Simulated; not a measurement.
# C on GdMg2 (111), part 3 of 4

Aim: for GdMg2, cut and relax a (111) slab, then compare the adsorption sites of C.

DFT PBE+U, scalar-relativistic, plane waves, PAW. Earlier steps stand in the parts before.

### Step 6. C put at a top (Gd) site

input.yaml reads:

```yaml
crystal:
  lattice:
    - [6.0849394204, 0.0, 0.0]
    - [-3.0424697102, 5.2697121185, 0.0]
    - [0.0, 0.0, 25.2104152899]
  atoms:
    - { symbol: Gd, position: [0.3333333333, 0.6666666667, 0.3371622364], spin: 8.44 }
    - { symbol: Mg, position: [0.6666666667, 0.3333333333, 0.3617965601] }
    - { symbol: Gd, position: [0.0, 0.0, 0.3864308836], spin: 8.33 }
    - { symbol: Mg, position: [0.4975292902, 0.5024707098, 0.456802743] }
    - { symbol: Mg, position: [0.4975292902, -0.0049414196, 0.456802743] }
    - { symbol: Mg, position: [0.0049414196, 0.5024707098, 0.456802743] }
    - { symbol: Gd, position: [0.0, 0.0, 0.5249283659], spin: 8.32 }
    - { symbol: Mg, position: [0.3333333333, 0.6666666667, 0.5616503237] }
    - { symbol: Gd, position: [0.6666666667, 0.3333333333, 0.5686759593], spin: 8.35 }
    - { symbol: C, position: [0.6666666667, 0.3333333333, 0.676567875], spin: 2.0 }
basis:
  ecutwfc: 420
kpoints:
  mp_grid: { grid: [6, 6, 1] }
hamiltonian:
  xc: pbe
  hubbard: { sites: [{ species: Gd, l: f, u_eff: 6.0 }] }
scf:
  occupations: { method: gaussian, width: 0.1 }
  lower_state_search: "off"
output:
  forces: true
  eigenvalues: true
  populations: true
magnetization:
  spin_polarized: true
relax:
  adjacent_minimum: "off"
  f_tol: 0.03
  max_steps: 70
  constraints: [{ sites: [0, 1, 2] }]
efield:
  axis: 3
  dipole_correction: true
  ramp_width: 0.04
```

Command:

```
> dft run input.yaml --threads 4 --pin off --max-ram 10240MiB --backend cpu --events-out ev --progress --plain --runs-dir out
```

Log:

```text
Warning: RAYON_NUM_THREADS=4 ignored (pool sized by the plan → 4); use --threads N
Gd: projections on atomic orbitals take those of the free atom [Kr 4d10] 4f7 5s2 5p6 5d1 6s2, of charge +0.00 (hamiltonian.pseudopotentials.projection_atoms); the dataset's partial waves leave at most 2.5e-4 of an orbital's norm unspanned inside its sphere
Mg: projections on atomic orbitals take those of the free atom [He] 2s2 2p6 3s2, of charge +0.00 (hamiltonian.pseudopotentials.projection_atoms); the dataset's partial waves leave at most 2.0e-8 of an orbital's norm unspanned inside its sphere
C: projections on atomic orbitals take those of the free atom [He] 2s2 2p2, of charge +0.00 (hamiltonian.pseudopotentials.projection_atoms); the dataset's partial waves leave at most 3.7e-9 of an orbital's norm unspanned inside its sphere
Engine: dft, x86_64-unknown-linux-gnu
Pseudopotentials: kind: paw
Pseudopotential: Gd, paw, valence charge 18, recommended cutoff 420 eV (normal), Gd.paw
Pseudopotential: Mg, paw, valence charge 10, recommended cutoff 420 eV (normal), Mg.paw
Pseudopotential: C, paw, valence charge 4, recommended cutoff 420 eV (normal), C.paw
Functional definition: PBE
  parameter kappa = 0.804
  parameter beta = 0.06672455060314922
  exchange = pbe_x(kappa = kappa, mu = beta*pi^2/3)
  correlation = pbe_c(beta = beta)
Crystal: 10 atoms, lattice volume = 808.394 Å³
Basis set: ecut = 420 eV, 15799 PW (Γ), exchange–correlation on 90×90×360 points (8 copies of the dense FFT grid, shifted against one another)
Bands: 97, of which v1, the nominal top of the filled ones, is band 63 counted from 1 (62 counted from 0)
Symmetry: 6 space group operations
k-points: 7 of 36 (time reversal used)
Non-local potential: Gd, projectors of the file, l = 0: 3, l = 1: 2, l = 2: 2, l = 3: 3
Non-local potential: Mg, projectors of the file, l = 0: 3, l = 1: 2, l = 2: 1
Non-local potential: C, projectors of the file, l = 0: 2, l = 1: 2, l = 2: 1
PAW form: soft (Blöchl's): semilocal exchange-correlation on the pseudo side does not see the compensation charge
PAW one-centre angular grid: Gd, 590 points (default); XC on 64 Gauss nodes
PAW one-centre angular grid: Mg, 110 points (default); XC on 64 Gauss nodes
PAW one-centre angular grid: C, 110 points (default); XC on 64 Gauss nodes
Initial density: superposition of atomic densities (neutral atoms: chi_scale 0, normalization atom)
Starting moments: Σ|m| = 35.44 μB on 5 of 10 sites
Initial wavefunctions: pseudopotential atomic-orbital guess
Functional: x = pbe(κ = 0.804, μ = 0.2195149727645171), c = pbe(β = 0.06672455060314922)
SCF iter   1: F=—  HF=-47182.553248 eV  |F-HF|=—  |Δ(HF+E_count)|=         —  Δρ=1.04e-1 (↑8.23e-2 ↓1.04e-1)  dr2=1.95e1  dr2_m=6.36e1  M=36.255 μB ∫|m|=36.414 μB  β_m=0.30  ethr=3.10e-3  p=-0.000 e·Å  D=-5.96e-7 V/Å  ΔV_dip=0.00 eV  dr2_dipole=4.57e0  V_vac-E_F(+/−)=5.38/5.38 eV  ⟨swp⟩=9.7  Hψ=6466  notcnv=0
efield: sawtooth ramp at fractional position 0.9869 (placed from the atoms, in the widest stretch of the axis that holds none; the zero of the levels goes with the place), width 0.0400; the density the first Hamiltonian is built on has a dipole p = -0.000 e·Å; the dipole correction subtracts the counter field D = -5.96e-7 V/Å, which shifts the + side's vacuum level by +0.00 eV against the − side's; the planar-averaged density in the ramp window peaks in size at 9.0e-7 e/Å³
preconditioner: auto → none  [metal: Δε(μ)=0.028 eV  Ē_g=7.244 eV  σ=0.100 eV  W_gap=0.16  n_scr=94 (ndim 8)  ℏωp=9.6 eV  f_vac=0.579  D(μ)=10.50/eV (n_scr^D=54)  sad-step TF]
SCF iter   2: F=—  HF=-47185.868846 eV  |F-HF|=—  |Δ(HF+E_count)|=    3.32e0  Δρ=7.34e-2 (↑6.18e-2 ↓7.34e-2)  dr2=9.72e0  dr2_m=3.36e1  M=36.255 μB ∫|m|=36.414 μB  β_m=1.00  ethr=3.10e-3  p=-0.000 e·Å  D=-3.98e-6 V/Å  ΔV_dip=0.00 eV  dr2_dipole=1.96e0  V_vac-E_F(+/−)=5.39/5.39 eV  ⟨swp⟩=2.9  Hψ=2649  notcnv=0  defer=129  κ⁻¹=1.0e0(r=1)
SCF iter   3: F=—  HF=-47181.920159 eV  |F-HF|=—  |Δ(HF+E_count)|=    3.95e0  Δρ=1.04e-2 (↑1.04e-2 ↓7.79e-3)  dr2=2.76e1  dr2_m=2.82e-1  M=35.612 μB ∫|m|=35.853 μB  β_m=0.30  ethr=3.10e-3  p=-0.319 e·Å  D=-7.15e-2 V/Å  ΔV_dip=1.80 eV  dr2_dipole=3.50e0  V_vac-E_F(+/−)=4.42/2.62 eV  ⟨swp⟩=4.7  Hψ=3421  notcnv=0  defer=134  κ⁻¹=2.7e-2(r=2)
SCF iter   4: F=—  HF=-47186.693043 eV  |F-HF|=—  |Δ(HF+E_count)|=    4.77e0  Δρ=8.51e-3 (↑8.51e-3 ↓6.03e-3)  dr2=4.10e1  dr2_m=1.36e-1  M=34.863 μB ∫|m|=35.119 μB  β_m=0.30  ethr=3.10e-3  p=-0.117 e·Å  D=-2.61e-2 V/Å  ΔV_dip=0.66 eV  dr2_dipole=1.61e1  V_vac-E_F(+/−)=4.87/4.21 eV  ⟨swp⟩=3.9  Hψ=3052  notcnv=1  defer=137  κ⁻¹=8.9e-3(r=3)
SCF iter   5: F=—  HF=-47188.099544 eV  |F-HF|=—  |Δ(HF+E_count)|=    1.41e0  Δρ=4.54e-3 (↑4.54e-3 ↓3.29e-3)  dr2=1.18e0  dr2_m=5.28e-2  M=35.016 μB ∫|m|=35.230 μB  β_m=0.30  ethr=3.10e-3  p=-0.325 e·Å  D=-7.27e-2 V/Å  ΔV_dip=1.83 eV  dr2_dipole=1.35e-1  V_vac-E_F(+/−)=5.53/3.69 eV  ⟨swp⟩=3.8  Hψ=3598  notcnv=0  defer=124  κ⁻¹=1.1e-3(r=4)
SCF iter   6: F=—  HF=-47189.122760 eV  |F-HF|=—  |Δ(HF+E_count)|=    1.02e0  Δρ=2.11e-3 (↑2.11e-3 ↓2.04e-3)  dr2=1.53e-1  dr2_m=1.27e-2  M=35.051 μB ∫|m|=35.272 μB  β_m=0.30  ethr=9.39e-4  p=-0.326 e·Å  D=-7.31e-2 V/Å  ΔV_dip=1.84 eV  dr2_dipole=1.66e-2  V_vac-E_F(+/−)=5.32/3.47 eV  ⟨swp⟩=2.5  Hψ=1994  notcnv=0  defer=127  κ⁻¹=2.4e-4(r=5)
SCF iter   7: F=—  HF=-47189.653145 eV  |F-HF|=—  |Δ(HF+E_count)|=   5.30e-1  Δρ=2.05e-3 (↑2.05e-3 ↓1.14e-3)  dr2=1.64e-1  dr2_m=1.21e-2  M=35.090 μB ∫|m|=35.307 μB  β_m=0.30  ethr=1.21e-4  p=-0.441 e·Å  D=-9.87e-2 V/Å  ΔV_dip=2.49 eV  dr2_dipole=5.53e-2  V_vac-E_F(+/−)=5.55/3.06 eV  ⟨swp⟩=3.5  Hψ=2722  notcnv=0  defer=127  κ⁻¹=2.3e-4(r=6)
SCF iter   8: F=—  HF=-47189.911610 eV  |F-HF|=—  |Δ(HF+E_count)|=   2.58e-1  Δρ=8.52e-4 (↑8.52e-4 ↓7.41e-4)  dr2=1.86e-2  dr2_m=3.70e-3  M=35.077 μB ∫|m|=35.298 μB  β_m=0.30  ethr=1.21e-4  p=-0.435 e·Å  D=-9.74e-2 V/Å  ΔV_dip=2.46 eV  dr2_dipole=3.77e-3  V_vac-E_F(+/−)=5.52/3.06 eV  ⟨swp⟩=1.9  Hψ=1831  notcnv=0  defer=129  κ⁻¹=1.5e-5(r=7)
SCF iter   9: F=—  HF=-47190.046768 eV  |F-HF|=—  |Δ(HF+E_count)|=   1.35e-1  Δρ=5.47e-4 (↑5.47e-4 ↓5.35e-4)  dr2=2.01e-3  dr2_m=1.92e-3  M=35.022 μB ∫|m|=35.247 μB  β_m=1.20  ethr=1.48e-5  p=-0.436 e·Å  D=-9.77e-2 V/Å  ΔV_dip=2.46 eV  dr2_dipole=1.62e-4  V_vac-E_F(+/−)=5.53/3.07 eV  ⟨swp⟩=2.5  Hψ=2190  notcnv=0  defer=129
Mixer restart at iter 9: flushing history
spin-set hold released at iteration 9 (site moments contracting): the magnetisation degrees of freedom join the quasi-Newton model from the next iteration; the mixer history was flushed
SCF iter  10: F=—  HF=-47190.121267 eV  |F-HF|=—  |Δ(HF+E_count)|=   7.45e-2  Δρ=9.05e-4 (↑9.05e-4 ↓2.21e-4)  dr2=2.47e-1  dr2_m=1.29e-3  M=34.973 μB ∫|m|=35.205 μB  β_m=1.20  ethr=1.59e-6  p=-0.448 e·Å  D=-1.00e-1 V/Å  ΔV_dip=2.53 eV  dr2_dipole=8.69e-2  V_vac-E_F(+/−)=5.55/3.02 eV  ⟨swp⟩=3.0  Hψ=2471  notcnv=0  defer=129  κ⁻¹=1.0e0(r=1)
SCF iter  11: F=—  HF=-47190.118376 eV  |F-HF|=—  |Δ(HF+E_count)|=   2.89e-3  Δρ=3.06e-4 (↑3.06e-4 ↓1.96e-4)  dr2=4.14e-3  dr2_m=2.43e-4  M=34.971 μB ∫|m|=35.203 μB  β_m=1.20  ethr=1.59e-6  p=-0.435 e·Å  D=-9.74e-2 V/Å  ΔV_dip=2.46 eV  dr2_dipole=3.04e-4  V_vac-E_F(+/−)=5.51/3.06 eV  ⟨swp⟩=2.1  Hψ=1470  notcnv=0  defer=129  κ⁻¹=3.4e-3(r=2)
SCF iter  12: F=—  HF=-47190.140417 eV  |F-HF|=—  |Δ(HF+E_count)|=   2.20e-2  Δρ=2.95e-4 (↑2.95e-4 ↓1.68e-4)  dr2=9.22e-3  dr2_m=1.74e-4  M=34.944 μB ∫|m|=35.176 μB  β_m=1.20  ethr=1.59e-6  p=-0.439 e·Å  D=-9.82e-2 V/Å  ΔV_dip=2.48 eV  dr2_dipole=2.97e-3  V_vac-E_F(+/−)=5.54/3.06 eV  ⟨swp⟩=2.0  Hψ=2384  notcnv=0  defer=129  κ⁻¹=1.1e-3(r=3)
SCF iter  13: F=—  HF=-47190.160927 eV  |F-HF|=—  |Δ(HF+E_count)|=   2.05e-2  Δρ=1.92e-4 (↑1.92e-4 ↓1.33e-4)  dr2=2.98e-3  dr2_m=6.14e-5  M=34.916 μB ∫|m|=35.149 μB  β_m=1.20  ethr=1.59e-6  p=-0.437 e·Å  D=-9.79e-2 V/Å  ΔV_dip=2.47 eV  dr2_dipole=6.87e-4  V_vac-E_F(+/−)=5.52/3.05 eV  ⟨swp⟩=2.0  Hψ=2049  notcnv=0  defer=129  κ⁻¹=1.5e-4(r=4)
SCF iter  14: F=—  HF=-47190.185066 eV  |F-HF|=—  |Δ(HF+E_count)|=   2.41e-2  Δρ=7.06e-5 (↑5.93e-5 ↓7.06e-5)  dr2=2.24e-4  dr2_m=7.68e-6  M=34.845 μB ∫|m|=35.078 μB  β_m=1.20  ethr=1.59e-6  p=-0.439 e·Å  D=-9.82e-2 V/Å  ΔV_dip=2.48 eV  dr2_dipole=6.18e-5  V_vac-E_F(+/−)=5.52/3.05 eV  ⟨swp⟩=2.9  Hψ=2368  notcnv=0  defer=130  κ⁻¹=4.2e-5(r=5)
SCF iter  15: F=—  HF=-47190.186254 eV  |F-HF|=—  |Δ(HF+E_count)|=   1.19e-3  Δρ=3.26e-5 (↑3.26e-5 ↓2.99e-5)  dr2=4.92e-5  dr2_m=1.10e-6  M=34.830 μB ∫|m|=35.064 μB  β_m=1.20  ethr=1.77e-7  p=-0.440 e·Å  D=-9.86e-2 V/Å  ΔV_dip=2.48 eV  dr2_dipole=4.59e-6  V_vac-E_F(+/−)=5.52/3.04 eV  ⟨swp⟩=2.1  Hψ=2217  notcnv=0  defer=129  κ⁻¹=1.6e-5(r=6)
SCF iter  16: F=—  HF=-47190.186460 eV  |F-HF|=—  |Δ(HF+E_count)|=   2.06e-4  Δρ=2.08e-5 (↑2.08e-5 ↓1.33e-5)  dr2=1.42e-5  dr2_m=6.92e-7  M=34.824 μB ∫|m|=35.059 μB  β_m=1.20  ethr=1.79e-8  p=-0.440 e·Å  D=-9.86e-2 V/Å  ΔV_dip=2.48 eV  dr2_dipole=4.36e-6  V_vac-E_F(+/−)=5.52/3.04 eV  ⟨swp⟩=18.6  Hψ=7933  notcnv=0  κ⁻¹=1.3e-5(r=7)
SCF iter  17: F=-47190.186466 eV  HF=-47190.186468 eV  |F-HF|=1.69e-6  |Δ(HF+E_count)|=   8.52e-6  Δρ=8.97e-6 (↑8.30e-6 ↓8.97e-6)  dr2=3.27e-6  dr2_m=7.51e-8  M=34.823 μB ∫|m|=35.058 μB  ethr=1.13e-8  p=-0.441 e·Å  D=-9.87e-2 V/Å  ΔV_dip=2.49 eV  dr2_dipole=4.80e-8  V_vac-E_F(+/−)=5.52/3.04 eV  ⟨swp⟩=5.7  Hψ=4412  notcnv=0
SCF 1 converged in 17 iterations: F = -47190.186466 eV  dr2 = 3.27e-6
relax step   1: F+E_penalty+E_count = -47190.18646646 eV  Δ(F+E_penalty+E_count) = +0.000e0 eV  max|allowed force component| = 1.743e0 eV/Å  Δτ_max = 0.0000 Å  (17 SCF iters, dr2 threshold 2.25e-5 eV, accepted)
[... 17 lines left out ...]
relax step   2: F+E_penalty+E_count = -47190.62795945 eV  Δ(F+E_penalty+E_count) = -4.415e-1 eV  max|allowed force component| = 7.602e-1 eV/Å  Δτ_max = 0.1926 Å  (10 SCF iters, dr2 threshold 1.00e-4 eV, accepted)
[... 13 lines left out ...]
relax step   3: F+E_penalty+E_count = -47190.65854401 eV  Δ(F+E_penalty+E_count) = -3.058e-2 eV  max|allowed force component| = 7.458e-1 eV/Å  Δτ_max = 0.1946 Å  (10 SCF iters, dr2 threshold 3.61e-5 eV, accepted)
[... 14 lines left out ...]
relax step   4: F+E_penalty+E_count = -47190.69068482 eV  Δ(F+E_penalty+E_count) = -3.214e-2 eV  max|allowed force component| = 9.051e-2 eV/Å  Δτ_max = 0.1375 Å  (10 SCF iters, dr2 threshold 1.00e-4 eV, accepted)
[... 16 lines left out ...]
relax step   5: F+E_penalty+E_count = -47190.69544134 eV  Δ(F+E_penalty+E_count) = -4.757e-3 eV  max|allowed force component| = 4.411e-2 eV/Å  Δτ_max = 0.0322 Å  (13 SCF iters, accepted)
[... 17 lines left out ...]
relax step   6: F+E_penalty+E_count = -47190.69686762 eV  Δ(F+E_penalty+E_count) = -1.426e-3 eV  max|allowed force component| = 1.995e-2 eV/Å  Δτ_max = 0.0401 Å  (14 SCF iters, accepted)
SCF converged after 14 iterations
Stability not checked: this state was not tested for a lower state beside it, because the mixer in use, unlike msr1, does not test its closes by its own steps (another_mixer; see scf.mixing.algorithm and scf.lower_state_search)
Magnetization: 33.9814 μB (79.9907 up, 46.0093 down)
Absolute magnetization: 34.3054 μB (∫|ρ↑−ρ↓|, with the PAW one-centre terms)
Spin contamination: 0.2193 ħ² per cell (⟨S²⟩ above its minimum at these occupations)
Per-site moments (μB) at R_I (Å): [(7.627898415575905, 1.416238871038943), (0.010838900210398418, 1.2189573650146859), (7.592432402995989, 1.4435207283996923), (-0.0033281385187352856, 1.2189573650146859), (-0.003328138518734564, 1.2189573650146859), (-0.0033281385187360463, 1.218957365014686), (7.424080006846536, 1.4512210729292288), (-0.019858700690822597, 1.3156793712440669), (7.018561648849152, 0.9277559123253784), (1.4200791472345649, 0.9277559123253784)]
Free energy (F): -47190.696868 eV
Harris-Foulkes:  -47190.696868 eV  (|F-HF|=8.72e-9)
Internal energy: -47190.639566 eV  (E = F + TS)
E sigma→0 (E₀):  -47190.668217 eV
Entropy (-TS):   -0.057302 eV (-5.730 meV/atom)
Fermi energy:    0.069055 eV
Dipole field:    D = -0.087479 V/Å  (p = -0.390809 e·Å, saw-weighted, corrected)
Work function:   Φ+ = 5.2265 eV   Φ− = 3.0211 eV
Levels:          The Fermi level and band energies are counted from a zero that moves with the ramp; work functions are not
--- Per-component energies (eV) ---
  E_band       = -3199.977725
  E_kinetic    = 2065.041481
  E_local      = -106491.081131  (includes V_loc(G=0)·N_el)
  E_nonlocal   = 1648.056838
  E_hartree    = 50735.500902
  E_xc         = -1118.345855
  E_vxc        = -1247.438715  (∫ρ·V_xc dr)
  E_hubbard    = 0.088114  (on-site DFT+U / exact-exchange correction)
  E_vhub       = -83.855182  (the Hubbard potential's part of the band-sum identity)
  E_paw        = -27348.958097  (= ΣΔE_a)
  E_vpaw       = -549.200018  (= ΣTr[D̂ρ^β])
  E_aug_tail   = -0.000013  (compensation charges beyond the density's cutoff)
  E_efield     = 0.017094  (sawtooth field / dipole correction)
  E_vefield    = -12.496024  (∫n·V_field dr)
  E_ewald      = 33319.041102
  E_smearing   = -0.057302  (= −TS)
  E_closure    = -0.000000  (closes the sum)
  Σ components = -47190.696868   (vs F -47190.696868, Δ=0.00e0)
--- Forces (eV/Å), atoms counted from 1 ---
  atom   1  Gd     0.00000000    -0.00000000     0.36144910
  atom   2  Mg    -0.00000000    -0.00000000    -0.68659196
  atom   3  Gd     0.00000000     0.00000000     0.31643905
  atom   4  Mg    -0.01727434     0.00997335     0.01049192
  atom   5  Mg     0.00000000    -0.01994669     0.01049192
  atom   6  Mg     0.01727434     0.00997335     0.01049192
  atom   7  Gd     0.00000000    -0.00000000    -0.00732748
  atom   8  Mg     0.00000000     0.00000000    -0.00368817
  atom   9  Gd    -0.00000000     0.00000000    -0.00283837
  atom  10  C      0.00000000    -0.00000000    -0.00897245
  max |Σ_I F_I| component: 5.45e-5 eV/Å
--- Band table (eV; the first three rows and the last of 14) ---
  k-point 0 ↑: bands = ["-75.8865", "-75.6892", "-75.3316", "-75.3286", "-75.3286", "-46.2833", "-45.9523", "-45.6522", "-45.4623", "-42.6738", "-42.6251", "-42.6251", "-42.4801", "-42.4269", "-42.4269", "-42.1255", "-42.0994", "-42.0994", "-42.0855", "-42.0787", "-42.0787", "-42.0639", "-42.0639", "-42.0553", "-23.6912", "-23.5958", "-23.5958", "-23.4038", "-23.2643", "-23.2643", "-23.0282", "-22.9622", "-22.9622", "-22.9108", "-22.8597", "-22.8597", "-9.5159", "-9.0258", "-9.0193", "-9.0193", "-9.0013", "-9.0013", "-8.9769", "-8.9741", "-8.7171", "-8.7040", "-8.7040", "-8.6801", "-8.6801", "-8.6537", "-8.6516", "-8.4011", "-8.3925", "-8.3925", "-8.3787", "-8.3787", "-8.3644", "-8.3619", "-8.2339", "-8.2303", "-8.1667", "-8.1667", "-8.1467", "-8.1467", "-8.0176", "-5.6812", "-4.0268", "-2.1604", "-1.7622", "-1.6843", "-1.6843", "-1.3312", "-1.3312", "-0.9507", "-0.7565", "-0.7565", "-0.7170", "-0.7170", "-0.5200", "-0.1335", "-0.1335", "-0.1135", "0.2405", "0.2405", "0.8380", "1.5954", "1.5954", "1.9929", "2.5949", "2.5949", "2.8631", "3.0049", "3.0301", "3.1693", "3.1693", "3.3571", "3.3571"]
[... 3 lines left out ...]
Occupation matrices written to <dir>
--- Relaxed structure (6 steps of the walk, 6 accepted, 0 SCFs on fresh bases) ---
  F+E_penalty+E_count = -47190.69686762 eV   max|allowed force component| = 1.995e-2 eV/Å
  atoms:
    - { symbol: Gd, position: [0.3333333333333333, 0.6666666666666666, 0.3371622364] }
    - { symbol: Mg, position: [0.6666666666666666, 0.3333333333333333, 0.36179656010000005] }
    - { symbol: Gd, position: [-2.567390744494142e-17, -2.5905203907543352e-17, 0.38643088360000005] }
    - { symbol: Mg, position: [0.4966385906824905, 0.5033614093175094, 0.45499978642396754] }
    - { symbol: Mg, position: [0.49663859068249055, -0.0067228186350189265, 0.45499978642396754] }
    - { symbol: Mg, position: [0.006722818635018918, 0.5033614093175094, 0.45499978642396754] }
    - { symbol: Gd, position: [-2.5114917609182243e-17, -2.5905203907543352e-17, 0.5259808137179343] }
    - { symbol: Mg, position: [0.3333333333333333, 0.6666666666666666, 0.5615145766842846] }
    - { symbol: Gd, position: [0.6666666666666666, 0.3333333333333333, 0.5659565494274392] }
    - { symbol: C, position: [0.6666666666666666, 0.3333333333333333, 0.6551698851118368] }
--- Löwdin populations: 10 sites ---
  site symbol       q [e]    m [muB]
     0     Gd     18.3574     8.2520
     1     Mg      9.1983    -0.0312
     2     Gd     18.6602     8.1560
     3     Mg      9.1451    -0.0313
     4     Mg      9.1451    -0.0313
     5     Mg      9.1451    -0.0313
     6     Gd     18.5073     7.7150
     7     Mg      9.1343    -0.0683
     8     Gd     18.3943     7.7275
     9      C      4.2747     2.1447
  spilling = 0.016177 (of n_electrons = 126.000000)
```

Wall time 4.7 min (4 threads of Intel Xeon at 2.70GHz, shared host); peak memory 2.5 GiB.

Relaxation path:

| step | E - E(step 1) (eV/cell) | largest force component (eV/Å) |
| --- | --- | --- |
| 1 | 0.0000 | 1.7430 |
| 2 | -0.4415 | 0.7602 |
| 3 | -0.4721 | 0.7458 |
| 4 | -0.5042 | 0.0905 |
| 5 | -0.5090 | 0.0441 |
| 6 | -0.5104 | 0.0199 |

Step 1 is the start.

This gives work function 5.23 eV (top face), 3.02 eV (bottom face); dipole along +c -0.391 e·Å per cell.

Plane-averaged electrostatic potential energy of an electron across the slab, counted from the Fermi level:

(z (Å), V (eV)): (2.52, 3.02), (2.80, 3.02), (3.36, 3.02), (3.64, 3.02), (4.20, 3.02), (4.48, 3.01), (5.04, 3.00), (5.32, 2.99), (5.88, 2.93), (6.16, 2.86), (6.44, 2.75), (7.00, 2.23), (7.28, 1.66), (7.84, -1.27), (8.12, -3.18), (8.68, -6.59), (8.96, -8.18), (9.52, -6.49), (9.80, -4.75), (10.36, -2.36), (10.64, -1.97), (10.92, -3.65), (11.48, -9.18), (11.76, -6.95), (12.33, -1.67), (12.61, -2.09), (13.17, -4.60), (13.45, -6.30), (14.01, -9.31), (14.29, -8.44), (14.57, -5.98), (15.13, -0.26), (15.41, 1.76), (15.97, 2.95), (16.25, 2.17), (16.81, 2.66), (17.09, 4.01), (17.65, 5.01), (17.93, 5.13), (18.49, 5.21), (18.77, 5.22), (19.05, 5.22), (19.61, 5.23), (19.89, 5.23), (20.45, 5.23), (20.73, 5.23), (21.29, 5.23), (21.57, 5.23), (22.13, 5.23), (22.41, 5.23)

By site:

| atom | moment in the atom's sphere (μB) | Löwdin electrons |
| --- | --- | --- |
| Gd1 | 7.63 | 18.36 |
| Mg2 | 0.01 | 9.20 |
| Gd3 | 7.59 | 18.66 |
| Mg4 | 0.00 | 9.15 |
| Mg5 | 0.00 | 9.15 |
| Mg6 | 0.00 | 9.15 |
| Gd7 | 7.42 | 18.51 |
| Mg8 | -0.02 | 9.13 |
| Gd9 | 7.02 | 18.39 |
| C10 | 1.42 | 4.27 |

The Löwdin counts miss 2.04 of the 126 electrons, which the atomic orbitals do not span, so they are no charges.

[end of part 3 of 4]
